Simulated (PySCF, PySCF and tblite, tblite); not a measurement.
# C5H5O3S−: a path driven as a shift of bonds, and NMR exchange

Aim: the barrier and rate of a shift of bonds in C5H5O3S− (`C=C/C(=C\[SH]=O)C(=O)[O-]`), and what it does to NMR lines.

Computed with tblite 0.8.0 (tight binding) and PySCF 2.14.0 (DFT, with response routines of our own); each step states its level. Atoms count from 0 throughout.

## Step 1: The starting structure

14 atoms, charge -1, multiplicity 1; geometry from: force field or distance geometry start.

Bonds of the start (Å): C0–C1 1.31, C0–H10 1.10, C0–H9 1.07, C1–C2 1.46, C1–H11 1.08, C2–C3 1.34, C2–C6 1.44, C3–H12 1.10, C3–S4 1.76, C6–O7 1.25, C6–O8 1.41, S4–H13 1.38, S4–O5 1.52.

## Step 2: GFN2-xTB relaxation, start minimum

What the job is given:

```
{"job": {"xc": "GFN2-xTB", "basis": "xTB", "kind": "relax"}, "charge": -1, "multiplicity": 1}
C     -0.698100    -1.650100    -1.173600
C     -0.507000    -0.439000    -0.700400
C      0.325100    -0.123800     0.462500
C      0.410400     1.170900     0.800200
S     -0.425400     2.438500    -0.080100
O      0.342300     2.941800    -1.291600
C      1.045500    -1.070400     1.265200
O      1.070800    -2.308000     1.085200
O      1.809900    -0.620200     2.365400
H     -0.298900    -2.560200    -0.775200
H     -1.350700    -1.750800    -2.049300
H     -0.997100     0.378600    -1.203000
H      1.002700     1.488900     1.672800
H     -1.730300     2.103400    -0.400300
```

On the command line:

```console
$ OMP_NUM_THREADS=1 python ens_run.py task.json out
```

The driver reads the study from task.json and runs its stages one after another.

What it wrote:

```text
step      E/eV     max force
  0    -783.31210    7.704
  1    -784.52438    3.152
  2    -784.75050    2.428
  3    -784.87205    1.793
  4    -784.90409    0.867
  5    -784.92699    0.658
  6    -784.96171    0.339
  7    -784.97102    0.291
  8    -784.97938    0.245
  9    -784.98812    0.286
 10    -784.99681    0.240
 11    -785.00246    0.292
 12    -785.00703    0.216
 13    -785.01179    0.240
 14    -785.01585    0.215
 15    -785.01829    0.121
 16    -785.01971    0.105
 17    -785.02107    0.141
 18    -785.02284    0.155
 19    -785.02478    0.128
 20    -785.02634    0.096
 21    -785.02728    0.070
 22    -785.02793    0.065
 23    -785.02863    0.071
 24    -785.02944    0.091
 25    -785.03019    0.070
 26    -785.03070    0.061
 27    -785.03102    0.047
 28    -785.03129    0.047
 29    -785.03156    0.050
 30    -785.03180    0.041
 31    -785.03200    0.053
 32    -785.03222    0.052
 33    -785.03249    0.048
 34    -785.03284    0.055
 35    -785.03318    0.057
 36    -785.03344    0.052
 37    -785.03364    0.038
 38    -785.03382    0.041
 39    -785.03398    0.039
 40    -785.03410    0.031
 41    -785.03422    0.039
 42    -785.03438    0.041
 43    -785.03461    0.065
 44    -785.03492    0.070
 45    -785.03518    0.044
 46    -785.03535    0.039
 47    -785.03551    0.038
 48    -785.03576    0.061
 49    -785.03610    0.070
 50    -785.03642    0.055
 51    -785.03663    0.038
 52    -785.03677    0.031
 53    -785.03694    0.044
 54    -785.03718    0.050
 55    -785.03745    0.051
 56    -785.03766    0.039
 57    -785.03784    0.047
 58    -785.03801    0.039
 59    -785.03828    0.030
 60    -785.03841    0.030
 61    -785.03855    0.029
 62    -785.03864    0.029
 63    -785.03875    0.025
 64    -785.03885    0.031
 65    -785.03896    0.031
 66    -785.03906    0.029
 67    -785.03918    0.032
 68    -785.03931    0.033
 69    -785.03948    0.041
 70    -785.03971    0.047
 71    -785.03994    0.060
 72    -785.04018    0.046
 73    -785.04043    0.053
 74    -785.04074    0.061
 75    -785.04108    0.059
 76    -785.04144    0.070
 77    -785.04190    0.079
 78    -785.04247    0.118
 79    -785.04314    0.079
 80    -785.04368    0.103
 81    -785.04421    0.101
 82    -785.04472    0.075
 83    -785.04522    0.055
 84    -785.04592    0.090
 85    -785.04748    0.166
 86    -785.04906    0.201
 87    -785.04597    0.522
 88    -785.05157    0.122
 89    -785.05272    0.087
 90    -785.05077    0.565
 91    -785.05565    0.098
 92    -785.05702    0.104
 93    -785.05796    0.515
 94    -785.06063    0.080
 95    -785.06156    0.080
 96    -785.06271    0.448
 97    -785.06490    0.070
 98    -785.06605    0.054
 99    -785.06777    0.188
100    -785.06835    0.041
101    -785.06863    0.041
102    -785.06941    0.114
103    -785.06987    0.062
104    -785.07075    0.071
105    -785.07146    0.082
106    -785.07192    0.068
107    -785.07214    0.127
108    -785.07248    0.099
109    -785.07272    0.023
110    -785.07290    0.051
111    -785.07305    0.070
112    -785.07326    0.034
113    -785.07340    0.062
114    -785.07362    0.042
115    -785.07381    0.114
116    -785.07422    0.064
117    -785.07445    0.163
118    -785.07507    0.075
119    -785.07590    0.286
120    -785.07668    0.162
121    -785.07755    0.106
122    -785.07683    0.444
123    -785.07857    0.143
124    -785.07918    0.094
125    -785.07886    0.672
126    -785.08141    0.073
127    -785.08267    0.084
128    -785.06399    1.286
129    -785.08404    0.058
130    -785.08509    0.068
131    -785.07722    0.962
132    -785.08707    0.076
133    -785.08856    0.108
134    -785.07774    0.985
135    -785.09042    0.131
136    -785.09174    0.159
137    -785.08210    0.902
138    -785.09394    0.177
139    -785.09537    0.197
140    -785.08782    0.848
141    -785.09829    0.206
142    -785.09998    0.209
143    -785.09518    0.851
144    -785.10399    0.189
145    -785.10598    0.177
146    -785.10320    0.818
147    -785.11101    0.125
148    -785.11320    0.135
149    -785.11074    0.801
150    -785.11857    0.093
151    -785.12088    0.091
152    -785.11419    0.813
153    -785.12537    0.091
154    -785.12726    0.071
155    -785.12750    0.506
156    -785.13042    0.126
157    -785.13128    0.097
158    -785.13273    0.222
159    -785.13392    0.126
160    -785.13601    0.117
161    -785.13804    0.126
162    -785.14007    0.120
163    -785.14155    0.105
164    -785.14342    0.135
165    -785.14493    0.123
166    -785.14598    0.188
167    -785.14702    0.143
168    -785.14799    0.091
169    -785.14888    0.102
170    -785.14941    0.085
171    -785.14972    0.077
172    -785.14996    0.056
173    -785.15035    0.049
174    -785.15066    0.056
175    -785.15126    0.066
176    -785.15196    0.078
177    -785.15277    0.094
178    -785.15349    0.081
179    -785.15425    0.086
180    -785.15521    0.064
181    -785.15585    0.191
182    -785.15733    0.074
183    -785.15811    0.063
184    -785.15870    0.082
185    -785.15890    0.073
186    -785.15918    0.067
187    -785.15963    0.063
188    -785.15991    0.054
189    -785.16038    0.047
190    -785.16076    0.059
191    -785.16109    0.051
192    -785.16133    0.043
193    -785.16144    0.117
194    -785.16170    0.046
195    -785.16186    0.030
196    -785.16208    0.029
197    -785.16227    0.036
198    -785.16254    0.047
199    -785.16285    0.046
200    -785.16314    0.036
201    -785.16342    0.040
202    -785.16363    0.059
203    -785.16383    0.036
204    -785.16401    0.037
205    -785.16424    0.056
206    -785.16440    0.041
207    -785.16468    0.054
208    -785.16495    0.065
209    -785.16513    0.050
210    -785.16519    0.119
211    -785.16544    0.044
212    -785.16555    0.026
213    -785.16570    0.029
214    -785.16579    0.033
215    -785.16604    0.036
216    -785.16632    0.051
217    -785.16678    0.066
218    -785.16722    0.095
219    -785.16627    0.351
220    -785.16801    0.074
221    -785.16841    0.057
222    -785.16839    0.358
223    -785.16956    0.039
224    -785.16991    0.049
225    -785.16907    0.394
226    -785.17067    0.078
227    -785.17106    0.063
228    -785.16915    0.533
229    -785.17231    0.041
230    -785.17293    0.044
231    -785.16922    0.607
232    -785.17420    0.054
233    -785.17492    0.047
234    -785.16431    0.781
235    -785.17600    0.050
236    -785.17675    0.050
237    -785.16657    0.895
238    -785.17804    0.067
239    -785.17883    0.080
240    -785.17808    0.490
241    -785.18036    0.119
242    -785.18090    0.124
243    -785.18187    0.275
244    -785.18269    0.147
245    -785.18409    0.055
246    -785.18539    0.066
247    -785.18619    0.163
248    -785.18684    0.054
249    -785.18721    0.045
250    -785.18757    0.050
251    -785.18775    0.055
252    -785.18804    0.054
253    -785.18829    0.050
254    -785.18855    0.063
255    -785.18873    0.045
256    -785.18891    0.045
257    -785.18912    0.042
258    -785.18940    0.050
259    -785.18971    0.042
260    -785.19004    0.057
261    -785.19045    0.069
262    -785.19112    0.070
263    -785.19229    0.093
264    -785.19330    0.084
265    -785.19407    0.104
266    -785.19464    0.093
267    -785.19504    0.070
268    -785.19541    0.053
269    -785.19593    0.051
270    -785.19639    0.052
271    -785.19689    0.041
272    -785.19726    0.058
273    -785.19746    0.046
274    -785.19761    0.062
275    -785.19780    0.053
276    -785.19798    0.038
277    -785.19822    0.033
278    -785.19845    0.037
279    -785.19865    0.036
280    -785.19883    0.031
281    -785.19895    0.040
282    -785.19906    0.036
283    -785.19914    0.028
284    -785.19919    0.021
285    -785.19925    0.020
286    -785.19932    0.021
287    -785.19940    0.025
288    -785.19947    0.020
289    -785.19952    0.018
290    -785.19956    0.018
291    -785.19961    0.018
292    -785.19965    0.017
293    -785.19969    0.014
294    -785.19972    0.015
295    -785.19975    0.014
296    -785.19978    0.012
297    -785.19980    0.011
298    -785.19982    0.011
299    -785.19983    0.010
300    -785.19984    0.007
301    -785.19985    0.005
302    -785.19985    0.005
303    -785.19985    0.004
304    -785.19986    0.003
```

The energy fell by 1.888 eV, and the atoms moved 1.11 Å (root mean square).

## Step 3: Relaxed scan, to the middle

What the job is given:

```
{"job": {"xc": "GFN2-xTB", "basis": "xTB", "coordinate": [["d", [13, 4], 1], ["d", [13, 7], -1]], "kind": "drive"}, "charge": -1, "multiplicity": 1}
C     -1.349644    -1.747854    -0.364516
C     -0.640728    -0.662853    -0.658387
C      0.400992    -0.110298     0.180440
C      0.578053     1.184894     0.377686
S     -0.592312     2.445659    -0.231491
O      0.034546     3.764746    -0.006232
C      1.347953    -1.148458     0.950105
O      2.487979    -1.251354     0.519654
O      0.753438    -1.686219     1.882004
H     -1.191672    -2.261307     0.568030
H     -2.097793    -2.143313    -1.034059
H     -0.803423    -0.143084    -1.602383
H      1.355503     1.616292     0.986116
H     -0.283571     2.142678    -1.589132
```

What it wrote:

```text
point  coordinate     E/eV
  0     -3.227     -785.19041
  1     -3.016     -785.16587
  2     -2.803     -785.13073
  3     -2.587     -785.11353
  4     -2.373     -785.11536
  5     -2.161     -785.06950
  6     -1.949     -785.01303
  7     -1.736     -784.94721
  8     -1.523     -784.87241
  9     -1.310     -784.78935
 10     -1.096     -784.70037
 11     -0.883     -784.60489
 12     -0.670     -784.50182
 13     -0.459     -784.38778
 14     -0.247     -784.25898
 15     -0.031     -784.11979
```

The highest point is number 15, 24.7 kcal/mol above the first.

## Step 4: Relaxed scan, from the middle, back

What the job is given:

```
{"job": {"xc": "GFN2-xTB", "basis": "xTB", "coordinate": [["d", [13, 4], 1], ["d", [13, 7], -1]], "kind": "drive"}, "charge": -1, "multiplicity": 1}
C     -1.189973    -1.818606    -0.631017
C     -1.177996    -0.562664    -0.170735
C     -0.191762    -0.016388     0.716438
C     -0.024295     1.327913     0.836849
S      0.020022     2.096466    -0.789883
O      0.628670     3.449949    -0.692883
C      1.180575    -0.762904     0.772360
O      1.719236    -0.409778    -0.310046
O      1.566800    -1.479168     1.668747
H     -0.380155    -2.496416    -0.420754
H     -1.989345    -2.189256    -1.252887
H     -2.015156     0.092099    -0.395921
H      0.701865     1.753202     1.519667
H      1.161224     0.991289    -0.912861
```

What it wrote:

```text
point  coordinate     E/eV
  0     -0.215     -784.23916
  1     -0.366     -784.33395
  2     -0.515     -784.42047
  3     -0.666     -784.49971
  4     -0.816     -784.57350
  5     -0.968     -784.64334
  6     -1.119     -784.70971
  7     -1.270     -784.77335
```

## Step 5: Relaxed scan, from the middle, on

job is that of step 4.

What it wrote:

```text
point  coordinate     E/eV
  0      0.105     -784.04311
  1      0.285     -783.98652
  2      0.484     -784.04917
  3      0.671     -784.24734
  4      0.832     -784.44912
  5      0.988     -784.64166
  6      1.143     -784.81311
  7      1.299     -784.97160
```

The highest point is number 1, 1.3 kcal/mol above the first.

## Step 6: Nudged elastic band, leg 1

What the job is given:

```
{"job": {"xc": "GFN2-xTB", "basis": "xTB", "kind": "neb"}, "charge": -1, "multiplicity": 1}
C     -1.076073    -1.807126    -0.787575
C     -0.990456    -0.590575    -0.259296
C      0.173409    -0.087021     0.441281
C      0.523917     1.188000     0.422617
S     -0.373916     2.436571    -0.565298
O      0.197811     3.754212    -0.219170
C      1.115209    -1.141125     1.188409
O      1.795708    -1.793790     0.397962
O      1.030563    -1.147858     2.409896
H     -0.238594    -2.481494    -0.735248
H     -1.965646    -2.153180    -1.291246
H     -1.833563     0.095557    -0.320153
H      1.355718     1.612318     0.959795
H      0.317423     2.066358    -1.749950
```

What it wrote:

```text
image   E - E0 / eV
  0       0.0000
  1       0.2608
  2       1.2130
  3       0.0871
  4      -0.4393
  5      -0.6824
  6      -0.7421
```

The highest point is number 2, 28.0 kcal/mol above the first.

## Step 7: Saddle search, leg 1

What the job is given:

```
{"job": {"xc": "GFN2-xTB", "basis": "xTB", "kind": "saddle"}, "charge": -1, "multiplicity": 1}
C     -1.190247    -1.808631    -0.644907
C     -1.196627    -0.565648    -0.140737
C     -0.210509    -0.011172     0.732708
C     -0.012701     1.345488     0.803860
S      0.051623     2.085753    -0.807534
O      0.604557     3.473917    -0.723335
C      1.152636    -0.730941     0.759069
O      1.798782    -0.285644    -0.261354
O      1.517777    -1.560977     1.559195
H     -0.356182    -2.471086    -0.488065
H     -2.004040    -2.183561    -1.244784
H     -2.056795     0.072239    -0.321302
H      0.677981     1.776660     1.520870
H      1.223747     0.863603    -0.743683
```

What it wrote:

```text
step      E/eV     max force
  0    -783.98647   0.0554
  1    -783.98726   0.0324
  2    -783.98728   0.0014
lowest wavenumbers (cm-1): -1278.4 64.1 81.5 142.7 168.3 201.2
```

Point group C1; 1 imaginary mode, 1278i cm⁻¹, carried by H13. Steps downhill from it reached both ends.

## Step 8: DFT refinement, start: PBE0-D3(BJ)/def2-SVP

What the job is given:

```
{"job": {"xc": "PBE0", "basis": "def2-SVP", "kind": "refine"}, "charge": -1, "multiplicity": 1}
C     -1.076073    -1.807126    -0.787575
C     -0.990456    -0.590575    -0.259296
C      0.173409    -0.087021     0.441281
C      0.523917     1.188000     0.422617
S     -0.373916     2.436571    -0.565298
O      0.197811     3.754212    -0.219170
C      1.115209    -1.141125     1.188409
O      1.795708    -1.793790     0.397962
O      1.030563    -1.147858     2.409896
H     -0.238594    -2.481494    -0.735248
H     -1.965646    -2.153180    -1.291246
H     -1.833563     0.095557    -0.320153
H      1.355718     1.612318     0.959795
H      0.317423     2.066358    -1.749950
```

What it wrote:

```text
step      E/eV     max force
  0    -22213.20247   1.9197
  1    -22213.34184   0.7917
  2    -22213.38694   0.5309
  3    -22213.38356   0.8072
  4    -22213.38037   0.6440
  5    -22213.39247   0.4535
  6    -22213.39940   0.2327
  7    -22213.40452   0.2521
  8    -22213.40987   0.2497
  9    -22213.41738   0.2330
 10    -22213.42678   0.2985
 11    -22213.43747   0.1767
 12    -22213.44568   0.5577
 13    -22213.45218   0.7454
 14    -22213.46270   0.8864
 15    -22213.46461   0.8507
 16    -22213.47111   0.8845
 17    -22213.47486   1.1297
 18    -22213.47553   0.6405
 19    -22213.48543   0.2099
 20    -22213.48844   0.5903
 21    -22213.48939   0.4869
 22    -22213.49054   0.4012
 23    -22213.49586   0.1986
 24    -22213.49790   0.3382
```

Run time: 13 min. Hardware: 1 thread of Arm Neoverse N1, shared host; peak memory 0.64 GiB.

Diagnosis: The run ended before it met its thresholds. Numbers from the part that failed are no properties of the molecule.

## Step 9: Shieldings, start: PBE/pcSseg-1

Changed since step 8:

```diff
@@ -1,2 +1,2 @@
-{"job": {"xc": "PBE0", "basis": "def2-SVP", "kind": "refine"}, "charge": -1, "multiplicity": 1}
+{"job": {"kind": "nmr", "xc": "PBE", "basis": "pcSseg-1", "pop": false}, "charge": -1, "multiplicity": 1}
 C     -1.076073    -1.807126    -0.787575
```

What it wrote:

```text
coarse grid: 13416 points
cycle   1  E = -816.1002243640  dE =  1.670e+00  |g| = 1.538e+00  |ddm| = 3.860e+00
cycle   2  E = -806.5709868745  dE =  9.529e+00  |g| = 5.008e+00  |ddm| = 1.437e+01
cycle   3  E = -813.7574450152  dE = -7.186e+00  |g| = 2.577e+00  |ddm| = 1.437e+01
cycle   4  E = -816.4602158005  dE = -2.703e+00  |g| = 6.008e-01  |ddm| = 3.419e+00
cycle   5  E = -816.4677086952  dE = -7.493e-03  |g| = 5.986e-01  |ddm| = 1.701e+00
cycle   6  E = -816.5576669105  dE = -8.996e-02  |g| = 1.447e-01  |ddm| = 8.999e-01
cycle   7  E = -816.5611295624  dE = -3.463e-03  |g| = 7.269e-02  |ddm| = 1.557e-01
cycle   8  E = -816.5620029209  dE = -8.734e-04  |g| = 3.310e-02  |ddm| = 1.006e-01
cycle   9  E = -816.5622673180  dE = -2.644e-04  |g| = 1.217e-02  |ddm| = 4.259e-02
cycle  10  E = -816.5623005261  dE = -3.321e-05  |g| = 5.534e-03  |ddm| = 1.872e-02
cycle  11  E = -816.5623085213  dE = -7.995e-06  |g| = 1.806e-03  |ddm| = 8.733e-03
final grid: 128272 points
cycle  12  E = -816.6804369523  dE =  2.523e-05  |g| = 2.211e-02  |ddm| = 4.790e-02
cycle  13  E = -816.6798296858  dE =  6.073e-04  |g| = 5.763e-02  |ddm| = 8.721e-02
cycle  14  E = -816.6805245164  dE = -6.948e-04  |g| = 7.175e-03  |ddm| = 7.175e-02
cycle  15  E = -816.6805360461  dE = -1.153e-05  |g| = 1.957e-03  |ddm| = 8.901e-03
cycle  16  E = -816.6805367856  dE = -7.395e-07  |g| = 7.618e-04  |ddm| = 2.141e-03
cycle  17  E = -816.6805369013  dE = -1.157e-07  |g| = 3.789e-04  |ddm| = 1.005e-03
cycle  18  E = -816.6805369290  dE = -2.766e-08  |g| = 7.290e-05  |ddm| = 4.127e-04
cycle  19  E = -816.6805369300  dE = -1.072e-09  |g| = 2.705e-05  |ddm| = 9.816e-05
cycle  20  E = -816.6805369302  dE = -1.692e-10  |g| = 1.014e-05  |ddm| = 4.468e-05
converged SCF energy = -816.6805369302

GIAO shielding tensors (ppm)
atom      isotropic    diamagn.    paramagn.     s11        s22        s33       span
  0 C       67.872     253.805    -185.934    -31.055     72.278    162.392    193.447
  1 C       45.759     254.772    -209.013    -68.825     55.659    150.442    219.267
  2 C       15.688     263.752    -248.064    -71.173    -17.762    136.001    207.173
  3 C       50.832     256.909    -206.077     -3.513     64.000     92.010     95.522
  4 S      154.411    1052.588    -898.177    -17.897     81.792    399.339    417.236
  5 O      309.059     394.247     -85.188     85.496    326.103    515.579    430.083
  6 C       21.286     243.926    -222.640    -74.192     39.424     98.626    172.818
  7 O      -32.626     407.410    -440.036   -239.630    -34.262    176.014    415.644
  8 O      -16.032     405.469    -421.501   -184.354    -54.029    190.288    374.642
  9 H       25.185      32.047      -6.861     22.392     24.389     28.776      6.384
 10 H       27.050      29.874      -2.824     24.587     26.517     30.046      5.459
 11 H       24.976      31.871      -6.896     22.282     23.917     28.727      6.445
 12 H       26.049      33.837      -7.788     24.082     25.416     28.649      4.567
 13 H       21.142      27.447      -6.305     15.064     21.550     26.811     11.747
```

Wall time 64 s (1 thread of Arm Neoverse N1, shared host); peak memory 0.72 GiB.

In short: HOMO -0.52 eV, LUMO 1.77 eV.

(Part 1 of 2 ends here.)
